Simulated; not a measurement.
**Rb3N2: a trial structure relaxed**

Aim: relax Rb3N2 from this start, anti-tetradymite type (R-3m, No. 166), and see where it ends.

Program: an electronic-structure code. Level of theory: DFT PBE, scalar-relativistic, plane waves, PAW. These are calculated values, not measurements.

2 further runs of the same task are left out: 1 that didn't finish, 1 set aside as unsound or not needed.

## 1. The structure to begin with

The structure is trigonal, space group R-3m (No. 166). The conventional cell has a = 4.108 Å, b = 4.108 Å, c = 28.566 Å, α = 90.00°, β = 90.00°, γ = 120.00°. Around Rb (site symmetry -3m) lie 6 N at 3.04 Å. Rb (site symmetry 3m) is surrounded by 3 N at 2.88 Å. Around N (site symmetry 3m) lie 6 Rb at 2.88 to 3.04 Å.

Coordinates:

```xyz
5
Lattice="2.0541 1.1860 9.5219 -2.0541 1.1860 9.5219 0.0000 -2.3719 9.5219" Properties=species:S:1:pos:R:3 pbc="T T T"
Rb    0.0000    0.0000    0.0000
Rb    0.0000    0.0000    5.9845
Rb    0.0000    0.0000   22.5812
N     0.0000    0.0000   11.4263
N     0.0000    0.0000   17.1395
```

## 2. Quick check of gap, pressure and forces

Contents of input.yaml:

```yaml
crystal:
  lattice:
    - [2.0541270266, 1.1859507917, 9.5219207356]
    - [-2.0541270266, 1.1859507917, 9.5219207356]
    - [0.0, -2.3719015834, 9.5219207356]
  atoms:
    - { symbol: Rb, position: [0.0, 0.0, 0.0] }
    - { symbol: Rb, position: [0.2095, 0.2095, 0.2095] }
    - { symbol: Rb, position: [0.7905, 0.7905, 0.7905] }
    - { symbol: "N", position: [0.4, 0.4, 0.4] }
    - { symbol: "N", position: [0.6, 0.6, 0.6] }
basis:
  ecutwfc: 420
kpoints:
  mp_grid: { grid: [6, 6, 6] }
hamiltonian:
  xc: pbe
scf:
  occupations: { method: gaussian, width: 0.1 }
  lower_state_search: "off"
output:
  forces: true
  stress: true
  eigenvalues: true
```

The run is started by

```bash
dft run input.yaml --threads 1 --pin off --max-ram 2560MiB --backend cpu --events-out ev --progress --plain --runs-dir out
```

Standard output, shortened:

```text
[...]
SCF converged after 11 iterations
Free energy (F): -10563.144715 eV
[...]
E sigma→0 (E₀):  -10563.086833 eV
Entropy (-TS):   -0.115764 eV (-23.153 meV/atom)
Fermi energy:    4.580297 eV
[...]
--- Forces (eV/Å), atoms counted from 1 ---
  atom   1  Rb     0.00000000     0.00000000    -0.00000000
  atom   2  Rb     0.00000000    -0.00000000     1.24423109
  atom   3  Rb     0.00000000     0.00000000    -1.24423109
  atom   4  N      0.00000000     0.00000000     0.76564381
  atom   5  N      0.00000000    -0.00000000    -0.76564381
[...]
--- Stress (GPa, compression-positive) ---
        1.654957       0.000000       0.000000
        0.000000       1.654957      -0.000000
        0.000000      -0.000000      -0.328839
  P = ⅓ Tr σ = 0.9937 GPa (9.937 kbar)
--- Band table (eV; the first three rows and the last of 32) ---
  k-point 0: bands = ["-22.8552", "-22.6009", "-20.6537", "-7.7516", "-7.3949", "-6.7985", "-6.7985", "-6.4703", "-6.4703", "-6.2407", "-5.8637", "-4.5728", "-4.5728", "-4.4011", "3.5123", "4.3100", "4.5641", "4.5641", "4.7723", "4.7723", "6.0669", "7.8687", "9.7120", "9.7120"]
[...]
```

Wall time 3.3 s (1 thread of Intel Xeon 6975P-C (Granite Rapids), shared host); peak memory 0.44 GiB.

Read-out: pressure 1.0 GPa, largest force 1.24 eV/Å, gap on this mesh none (metal). With stress or forces this large, a rough relaxation on a coarse mesh goes ahead of the careful one.

## 3. Rough relaxation on the coarse mesh

input.yaml, as its differences from that of step 2:

```diff
@@ -9,4 +9,4 @@
     - { symbol: Rb, position: [0.7905, 0.7905, 0.7905] }
-    - { symbol: "N", position: [0.4, 0.4, 0.4] }
-    - { symbol: "N", position: [0.6, 0.6, 0.6] }
+    - { symbol: "N", position: [0.4, 0.4, 0.4], spin: 1.55 }
+    - { symbol: "N", position: [0.6, 0.6, 0.6], spin: 1.55 }
 basis:
@@ -24 +24,9 @@
   eigenvalues: true
+  populations: true
+magnetization:
+  spin_polarized: true
+relax:
+  adjacent_minimum: "off"
+  f_tol: 0.04
+  max_steps: 70
+  cell: { stress_tol: 0.4 }
```

The run is started by

```bash
dft run input.yaml --threads 1 --pin off --max-ram 2560MiB --backend cpu --events-out ev --progress --plain --runs-dir out
```

Standard output:

```text
Warning: RAYON_NUM_THREADS=1 ignored (pool sized by the plan → 1); use --threads N
basis.fft_grid_basis auto: the FFT boxes are laid along the combinations [[1, 0, -1], [0, 1, -1], [0, 0, 1]] of the cell's own vectors, 4.108, 4.108 and 9.813 Å long. The dense box has 30×30×72 points. Along the cell's own vectors, as sized, it would have 72×72×72, 5.76 times as many. Of the 12 symmetry operations that the crystal satisfies within crystal.symmetry.tolerance (time reversal apart; of a slab, those that keep its plane) the dense box along the cell's own vectors carries 12, and the one as laid loses 8 of those. basis.fft_grid_basis: typed keeps the cell's own vectors: state it where this run's energies or levels are differenced outside the engine with another run's, or held beside a run that keeps those vectors.
Engine: dft, x86_64-unknown-linux-gnu
Pseudopotentials: kind: paw
Pseudopotential: Rb, paw, valence charge 9, recommended cutoff 420 eV (normal), Rb.paw
Pseudopotential: N, paw, valence charge 5, recommended cutoff 420 eV (normal), N.paw
Functional definition: PBE
  parameter kappa = 0.804
  parameter beta = 0.06672455060314922
  exchange = pbe_x(kappa = kappa, mu = beta*pi^2/3)
  correlation = pbe_c(beta = beta)
Crystal: 5 atoms, lattice volume = 139.178 Å³
Basis set: ecut = 420 eV, 2689 PW (Γ), FFT grids on a1−a3, a2−a3, a3, exchange–correlation on 60×60×144 points (8 copies of the dense FFT grid, shifted against one another)
Bands: 26, of which v1, the nominal top of the filled ones, is band 19 counted from 1 (18 counted from 0)
Symmetry: 12 space group operations
Space group: R-3m (ITA 166), of the structure as read, at distance tolerance 5.2e-5 Å
Magnetic group: BNS 166.97 (UNI 1327), of the structure as read, at distance tolerance 5.2e-5 Å
k-points: 32 of 216
Non-local potential: Rb, projectors of the file, l = 0: 3, l = 1: 2, l = 2: 2
Non-local potential: N, projectors of the file, l = 0: 2, l = 1: 2, l = 2: 1
PAW form: soft (Blöchl's): semilocal exchange-correlation on the pseudo side does not see the compensation charge
PAW one-centre angular grid: Rb, 110 points (default); XC on 64 Gauss nodes
PAW one-centre angular grid: N, 110 points (default); XC on 64 Gauss nodes
Initial density: superposition of atomic densities (chi_scale 0.1, normalization cell, long waves kept (reshape's long-wave potential 0.74 eV rms))
Starting moments: Σ|m| = 3.1 μB on 2 of 5 sites
Initial wavefunctions: pseudopotential atomic-orbital guess
Functional: x = pbe(κ = 0.804, μ = 0.2195149727645171), c = pbe(β = 0.06672455060314922)
SCF iter   1: F=—  HF=-10565.856642 eV  |F-HF|=—  |Δ(HF+E_count)|=         —  Δρ=3.25e-2 (↑3.02e-2 ↓3.25e-2)  dr2=1.43e1  dr2_m=4.03e-2  M=3.126 μB ∫|m|=3.884 μB  β_m=1.00  ethr=3.10e-3  ⟨swp⟩=10.0  Hψ=10247  notcnv=0
preconditioner: auto → Kerker (q_TF=auto, 2.188 Å⁻¹)  [metal: Δε(μ)=0.029 eV  Ē_g=11.493 eV  σ=0.100 eV  W_gap=0.16  n_scr=30 (ndim 8)  ℏωp=17.5 eV  f_vac=0.000  D(μ)=4.39/eV (n_scr^D=36)]
spin=Collinear: Kerker preconditioning applied to the charge; magnetization (m = ρ↑ − ρ↓) channel mixes plain (no charge-response kernel on spin).
SCF iter   2: F=—  HF=-10564.649748 eV  |F-HF|=—  |Δ(HF+E_count)|=    1.21e0  Δρ=1.50e-2 (↑9.39e-3 ↓1.50e-2)  dr2=2.90e0  dr2_m=2.80e-2  M=3.005 μB ∫|m|=3.829 μB  β_m=1.00  ethr=3.10e-3  ⟨swp⟩=3.0  Hψ=3293  notcnv=0  defer=119
SCF iter   3: F=—  HF=-10564.459431 eV  |F-HF|=—  |Δ(HF+E_count)|=   1.90e-1  Δρ=1.16e-2 (↑6.40e-3 ↓1.16e-2)  dr2=9.92e-1  dr2_m=1.95e-2  M=3.000 μB ∫|m|=3.663 μB  β_m=0.30  ethr=3.10e-3  ⟨swp⟩=2.1  Hψ=2201  notcnv=0  defer=119
SCF iter   4: F=—  HF=-10564.340902 eV  |F-HF|=—  |Δ(HF+E_count)|=   1.19e-1  Δρ=1.04e-2 (↑1.04e-2 ↓8.85e-3)  dr2=2.51e-1  dr2_m=3.06e-3  M=3.000 μB ∫|m|=3.463 μB  β_m=0.30  ethr=2.68e-3  ⟨swp⟩=3.2  Hψ=3456  notcnv=0  defer=123
SCF iter   5: F=—  HF=-10564.314405 eV  |F-HF|=—  |Δ(HF+E_count)|=   2.65e-2  Δρ=4.25e-3 (↑4.25e-3 ↓2.61e-3)  dr2=1.29e-1  dr2_m=7.97e-3  M=3.000 μB ∫|m|=3.483 μB  β_m=0.30  ethr=6.78e-4  ⟨swp⟩=3.1  Hψ=3315  notcnv=0  defer=118
SCF iter   6: F=—  HF=-10564.307910 eV  |F-HF|=—  |Δ(HF+E_count)|=   6.49e-3  Δρ=3.10e-3 (↑2.03e-3 ↓3.10e-3)  dr2=1.82e-2  dr2_m=6.18e-3  M=3.000 μB ∫|m|=3.417 μB  β_m=0.30  ethr=3.49e-4  ⟨swp⟩=2.1  Hψ=2233  notcnv=0  defer=118
SCF iter   7: F=—  HF=-10564.313070 eV  |F-HF|=—  |Δ(HF+E_count)|=   5.16e-3  Δρ=3.91e-3 (↑1.24e-3 ↓3.91e-3)  dr2=1.25e-2  dr2_m=6.46e-3  M=3.000 μB ∫|m|=3.399 μB  β_m=0.30  ethr=4.92e-5  ⟨swp⟩=1.5  Hψ=1612  notcnv=0  defer=118
SCF iter   8: F=—  HF=-10564.315786 eV  |F-HF|=—  |Δ(HF+E_count)|=   2.72e-3  Δρ=2.26e-3 (↑2.26e-3 ↓1.78e-3)  dr2=9.65e-4  dr2_m=4.97e-3  M=3.000 μB ∫|m|=3.379 μB  β_m=0.30  ethr=3.39e-5  ⟨swp⟩=2.3  Hψ=2736  notcnv=0  defer=118
SCF iter   9: F=—  HF=-10564.319145 eV  |F-HF|=—  |Δ(HF+E_count)|=   3.36e-3  Δρ=2.25e-3 (↑1.58e-3 ↓2.25e-3)  dr2=7.69e-4  dr2_m=4.55e-3  M=3.000 μB ∫|m|=3.375 μB  β_m=0.30  ethr=2.61e-6  ⟨swp⟩=2.3  Hψ=2304  notcnv=0  defer=118
SCF iter  10: F=—  HF=-10564.321894 eV  |F-HF|=—  |Δ(HF+E_count)|=   2.75e-3  Δρ=1.82e-3 (↑1.56e-3 ↓1.82e-3)  dr2=3.17e-4  dr2_m=3.60e-3  M=3.000 μB ∫|m|=3.369 μB  β_m=0.30  ethr=2.08e-6  ⟨swp⟩=2.0  Hψ=2360  notcnv=0  defer=118
SCF iter  11: F=—  HF=-10564.324096 eV  |F-HF|=—  |Δ(HF+E_count)|=   2.20e-3  Δρ=1.78e-3 (↑1.25e-3 ↓1.78e-3)  dr2=2.66e-4  dr2_m=2.94e-3  M=3.000 μB ∫|m|=3.362 μB  β_m=0.30  ethr=8.56e-7  ⟨swp⟩=2.0  Hψ=2547  notcnv=0  defer=118
Mixer restart at iter 11: flushing history
spin-set hold released at iteration 11 (site moments contracting): the magnetisation degrees of freedom join the quasi-Newton model from the next iteration; the mixer history was flushed
SCF iter  12: F=—  HF=-10564.325804 eV  |F-HF|=—  |Δ(HF+E_count)|=   1.71e-3  Δρ=1.82e-3 (↑9.80e-4 ↓1.82e-3)  dr2=5.79e-4  dr2_m=2.48e-3  M=3.000 μB ∫|m|=3.357 μB  β_m=0.65  ethr=7.18e-7  ⟨swp⟩=2.0  Hψ=2421  notcnv=0  defer=118
SCF iter  13: F=—  HF=-10564.329203 eV  |F-HF|=—  |Δ(HF+E_count)|=   3.40e-3  Δρ=1.50e-3 (↑5.02e-4 ↓1.50e-3)  dr2=9.75e-4  dr2_m=1.24e-3  M=3.000 μB ∫|m|=3.344 μB  β_m=0.65  ethr=7.18e-7  ⟨swp⟩=2.1  Hψ=2561  notcnv=0  defer=118
SCF iter  14: F=—  HF=-10564.330843 eV  |F-HF|=—  |Δ(HF+E_count)|=   1.64e-3  Δρ=7.07e-4 (↑2.71e-4 ↓7.07e-4)  dr2=3.77e-4  dr2_m=2.89e-4  M=3.000 μB ∫|m|=3.330 μB  β_m=0.78  ethr=7.18e-7  ⟨swp⟩=2.0  Hψ=2714  notcnv=0  defer=118
SCF iter  15: F=—  HF=-10564.331284 eV  |F-HF|=—  |Δ(HF+E_count)|=   4.41e-4  Δρ=1.16e-4 (↑1.16e-4 ↓5.49e-5)  dr2=6.77e-5  dr2_m=2.27e-6  M=3.000 μB ∫|m|=3.320 μB  β_m=0.84  ethr=7.18e-7  ⟨swp⟩=2.1  Hψ=2568  notcnv=0  defer=118
SCF iter  16: F=—  HF=-10564.331285 eV  |F-HF|=—  |Δ(HF+E_count)|=   7.61e-7  Δρ=6.05e-5 (↑3.51e-5 ↓6.05e-5)  dr2=4.09e-5  dr2_m=1.14e-6  M=3.000 μB ∫|m|=3.319 μB  β_m=0.92  ethr=1.83e-7  ⟨swp⟩=2.0  Hψ=1953  notcnv=0  defer=118
SCF iter  17: F=—  HF=-10564.331284 eV  |F-HF|=—  |Δ(HF+E_count)|=   7.29e-7  Δρ=6.45e-5 (↑1.49e-5 ↓6.45e-5)  dr2=1.14e-5  dr2_m=1.30e-6  M=3.000 μB ∫|m|=3.319 μB  β_m=0.96  ethr=1.11e-7  ⟨swp⟩=2.0  Hψ=1706  notcnv=0  defer=118
SCF iter  18: F=—  HF=-10564.331284 eV  |F-HF|=—  |Δ(HF+E_count)|=   5.12e-7  Δρ=2.69e-5 (↑9.86e-6 ↓2.69e-5)  dr2=8.57e-7  dr2_m=2.93e-7  M=3.000 μB ∫|m|=3.318 μB  β_m=0.98  ethr=3.09e-8  ⟨swp⟩=2.1  Hψ=2362  notcnv=0  defer=118
iter 19 did not close the SCF: its close was put off until two iterations running show no level that it waits for move by more than its bar (scf_convergence_deferred on its scf_iter line)
SCF iter  19: F=-10564.331284 eV  HF=-10564.331284 eV  |F-HF|=2.15e-8  |Δ(HF+E_count)|=   4.18e-7  Δρ=4.07e-6 (↑1.76e-6 ↓4.07e-6)  dr2=5.06e-8  dr2_m=5.16e-9  M=3.000 μB ∫|m|=3.319 μB  β_m=0.99  ethr=2.70e-10  ⟨swp⟩=11.1  Hψ=9521  notcnv=0
iter 20 did not close the SCF: its close was put off until two iterations running show no level that it waits for move by more than its bar (scf_convergence_deferred on its scf_iter line)
SCF iter  20: F=-10564.331284 eV  HF=-10564.331284 eV  |F-HF|=2.40e-9  |Δ(HF+E_count)|=   4.46e-8  Δρ=6.61e-7 (↑5.47e-7 ↓6.61e-7)  dr2=1.68e-9  dr2_m=2.30e-10  M=3.000 μB ∫|m|=3.319 μB  β_m=1.00  ethr=1.37e-10  ⟨swp⟩=2.5  Hψ=5985  notcnv=0
SCF iter  21: F=-10564.331284 eV  HF=-10564.331284 eV  |F-HF|=4.18e-11  |Δ(HF+E_count)|=   3.35e-9  Δρ=1.55e-7 (↑1.12e-7 ↓1.55e-7)  dr2=2.21e-10  dr2_m=9.87e-12  M=3.000 μB ∫|m|=3.319 μB  ethr=4.54e-12  ⟨swp⟩=1.2  Hψ=4581  notcnv=0
SCF 1 converged in 21 iterations: F = -10564.331284 eV  dr2 = 2.21e-10
relax step   1: F+E_penalty+E_count = -10564.33128406 eV  Δ(F+E_penalty+E_count) = +0.000e0 eV  max|allowed force component| = 1.157e0 eV/Å  Δτ_max = 0.0000 Å  P = +1.569 GPa  Ω = 139.178 Å³  (21 SCF iters, dr2 threshold 1.00e-7 eV, accepted)
[... 22 lines left out ...]
relax step   2: F+E_penalty+E_count = -10564.74200408 eV  Δ(F+E_penalty+E_count) = -4.107e-1 eV  max|allowed force component| = 2.678e-1 eV/Å  Δτ_max = 0.1951 Å  P = +1.635 GPa  Ω = 143.777 Å³  energy of the carried Pulay correction = -3.655e-3 eV  (11 SCF iters, dr2 threshold 5.00e-7 eV, accepted)
[... 19 lines left out ...]
relax step   3: F+E_penalty+E_count = -10564.85423198 eV  Δ(F+E_penalty+E_count) = -1.122e-1 eV  max|allowed force component| = 1.130e-1 eV/Å  Δτ_max = 0.1439 Å  P = +0.982 GPa  Ω = 152.201 Å³  energy of the carried Pulay correction = -1.005e-2 eV  (11 SCF iters, dr2 threshold 5.00e-7 eV, accepted)
[... 20 lines left out ...]
relax step   4: F+E_penalty+E_count = -10564.91088171 eV  Δ(F+E_penalty+E_count) = -5.665e-2 eV  max|allowed force component| = 4.798e-2 eV/Å  Δτ_max = 0.1516 Å  P = +0.171 GPa  Ω = 163.320 Å³  energy of the carried Pulay correction = -1.795e-2 eV  (12 SCF iters, dr2 threshold 5.00e-7 eV, accepted)
[... 19 lines left out ...]
relax step   5: F+E_penalty+E_count = -10564.91444539 eV  Δ(F+E_penalty+E_count) = -3.564e-3 eV  max|allowed force component| = 2.564e-2 eV/Å  Δτ_max = 0.0627 Å  P = -0.070 GPa  Ω = 167.405 Å³  energy of the carried Pulay correction = -2.071e-2 eV  (11 SCF iters, dr2 threshold 1.44e-7 eV, accepted)
[... 13 lines left out ...]
relax step   6: F+E_penalty+E_count = -10564.96523310 eV  Δ(F+E_penalty+E_count) = -5.079e-2 eV  max|allowed force component| = 2.680e-2 eV/Å  Δτ_max = 0.0000 Å  P = +0.309 GPa  Ω = 167.405 Å³  stress off target by 3.51e-1 GPa  SCF on the basis re-selected at this cell (its energy is not comparable with the rows above)  (8 SCF iters)
basis re-selected at this cell: Δ(F+E_penalty+E_count) = -5.079e-2 eV, ΔP = +0.378 GPa vs the last step (what re-selecting the basis moved, of the pressure what is left beyond the Pulay correction that the steps carried, after the strain that the cell walked since its last selection, with what the two solves' SCF thresholds leave and, on support functions, any second-order correction that the steps lacked; it is no measure of the basis error at this ecutwfc). This SCF's stress stands 3.51e-1 GPa from its target on what of the cell is left free (relax.cell.stress_tol is 4.00e-1 GPa) and its largest allowed force component is 2.68e-2 eV/Å (relax.f_tol is 4.00e-2 eV/Å): within both
SCF converged after 8 iterations
Magnetization: 3.0000 μB (20.0000 up, 17.0000 down)
Absolute magnetization: 3.3316 μB (∫|ρ↑−ρ↓|, with the PAW one-centre terms)
Spin contamination: 0.0953 ħ² per cell (⟨S²⟩ above its minimum at these occupations)
Per-site moments (μB) at R_I (Å): [(0.013933761192542709, 1.3270934234346623), (0.028015166428949263, 1.1532669023867064), (0.028015166428949134, 1.1532669023867057), (1.3906193566225271, 1.1532669023867057), (1.3906193566225276, 1.1532669023867064)]
Free energy (F): -10564.965233 eV
Harris-Foulkes:  -10564.965233 eV  (|F-HF|=1.09e-11)
Internal energy: -10564.940447 eV  (E = F + TS)
E sigma→0 (E₀):  -10564.952840 eV
Entropy (-TS):   -0.024786 eV (-4.957 meV/atom)
Fermi energy:    3.983128 eV
--- Per-component energies (eV) ---
  E_band       = -275.254630
  E_kinetic    = 826.429782
  E_local      = -2325.274725  (includes V_loc(G=0)·N_el)
  E_nonlocal   = 613.985333
  E_hartree    = 657.899046
  E_xc         = -508.983260
  E_vxc        = -559.224720  (∫ρ·V_xc dr)
  E_paw        = -8106.635187  (= ΣΔE_a)
  E_vpaw       = -146.968485  (= ΣTr[D̂ρ^β])
  E_aug_tail   = 0.000169  (compensation charges beyond the density's cutoff)
  E_ewald      = -1722.361605
  E_smearing   = -0.024786  (= −TS)
  E_closure    = 0.000000  (closes the sum)
  Σ components = -10564.965233   (vs F -10564.965233, Δ=0.00e0)
--- Forces (eV/Å), atoms counted from 1 ---
  atom   1  Rb     0.00000000    -0.00000000     0.00000000
  atom   2  Rb    -0.00000000    -0.00000000     0.02679575
  atom   3  Rb     0.00000000     0.00000000    -0.02679575
  atom   4  N     -0.00000000    -0.00000000    -0.00281546
  atom   5  N      0.00000000     0.00000000     0.00281546
  max |Σ_I F_I| component: 6.94e-18 eV/Å
--- Stress (GPa, compression-positive) ---
        0.351055       0.000000      -0.000000
       -0.000000       0.351055      -0.000000
       -0.000000      -0.000000       0.223665
  P = ⅓ Tr σ = 0.3086 GPa (3.086 kbar)
--- Band table (eV; the first three rows and the last of 64) ---
  k-point 0 ↑: bands = ["-23.2663", "-23.2532", "-22.8228", "-9.1911", "-9.0963", "-7.3336", "-7.2547", "-7.2547", "-7.2365", "-7.2365", "-7.1680", "-6.8192", "-6.7970", "-6.7970", "2.0106", "2.0106", "2.1337", "2.1337", "2.1566", "2.7152", "4.3079", "7.3694", "7.5974", "8.7889", "9.6140", "9.6140"]
  k-point 1 ↑: bands = ["-23.2599", "-23.2486", "-22.8190", "-9.2152", "-9.1525", "-7.5164", "-7.3886", "-7.2795", "-7.2588", "-7.0780", "-7.0575", "-6.8353", "-6.8087", "-6.7999", "1.9588", "1.9749", "2.0594", "2.1603", "2.3381", "2.7881", "4.7256", "7.4771", "7.8747", "8.2889", "8.9030", "9.3855"]
  k-point 2 ↑: bands = ["-23.2468", "-23.2398", "-22.8114", "-9.2964", "-9.2459", "-7.6042", "-7.4918", "-7.3255", "-7.3054", "-7.0683", "-6.9962", "-6.8795", "-6.8323", "-6.7607", "1.7710", "1.9783", "2.1342", "2.2266", "2.6946", "2.8442", "5.5091", "7.3073", "7.7474", "8.3090", "8.4293", "9.3024"]
[... 1 line left out ...]
--- Relaxed structure (5 steps of the walk, 5 accepted, 1 SCFs on fresh bases) ---
  F+E_penalty+E_count = -10564.96523310 eV   max|allowed force component| = 2.680e-2 eV/Å   (the final SCF, on the basis selected at the relaxed cell)
  cell:  # Å, volume = 167.4050 Å³
    - [2.210279864492284, 1.2761056747490294, 9.891980775099357]
    - [-2.210279864492284, 1.2761056747490294, 9.891980775099357]
    - [6.9954095501255884e-34, -2.5522113494980587, 9.891980775099357]
  atoms:
    - { symbol: Rb, position: [-4.8581892222399375e-19, -4.8581892222399375e-19, -4.8581892222399375e-19] }
    - { symbol: Rb, position: [0.22886898989932689, 0.22886898989932689, 0.22886898989932689] }
    - { symbol: Rb, position: [0.7711310101006732, 0.7711310101006732, 0.7711310101006732] }
    - { symbol: N, position: [0.39933683225421057, 0.39933683225421057, 0.39933683225421057] }
    - { symbol: N, position: [0.6006631677457897, 0.6006631677457897, 0.6006631677457897] }
--- Löwdin populations: 5 sites ---
  site symbol       q [e]    m [muB]
     0     Rb      8.2833    -0.0541
     1     Rb      8.2691    -0.0702
     2     Rb      8.2691    -0.0702
     3      N      5.9338     1.6049
     4      N      5.9338     1.6049
  spilling = 0.008408 (of n_electrons = 37.000000)
```

Run time: 52 s. Hardware: 1 thread of Intel Xeon 6975P-C (Granite Rapids), shared host; peak memory 0.57 GiB.

The steps of the relaxation:

```csv
step,E - E(step 1) (eV/cell),largest force component (eV/Å),pressure (GPa),volume (Å³)
1,0.0000,1.1569,1.57,139.18
2,-0.4107,0.2678,1.63,143.78
3,-0.5229,0.1130,0.98,152.20
4,-0.5796,0.0480,0.17,163.32
5,-0.5832,0.0256,-0.07,167.41
6,-0.6339,0.0268,0.31,167.41
```

Step 1 is the start. Step 6 repeats the geometry before it on a plane-wave basis chosen anew for that cell, so its energy need not be comparable with the rows above.

Lengths and angles in the start's conventional setting:

|  | before | after | change |
| --- | --- | --- | --- |
| a (Å) | 4.108 | 4.421 | +7.6 % |
| b (Å) | 4.108 | 4.421 | +7.6 % |
| c (Å) | 28.566 | 29.676 | +3.9 % |
| volume (Å³/atom) | 27.84 | 33.48 | +20.3 % |
| shortest distance (Å) | 2.880 | 2.796 | -2.9 % |
| space group (0.01 Å) | R-3m | R-3m | same |

Forces and stress were held to the start's 12 operations: a distortion of lower symmetry was not tested.

Site by site:

| atom | moment in the atom's sphere (μB) | Löwdin electrons |
| --- | --- | --- |
| Rb1 | 0.01 | 8.28 |
| Rb2 | 0.03 | 8.27 |
| Rb3 | 0.03 | 8.27 |
| N4 | 1.39 | 5.93 |
| N5 | 1.39 | 5.93 |

The Löwdin counts miss 0.31 of the 37 electrons, which the atomic orbitals do not span, so they are no charges.

(Continued in part 2 of 3.)
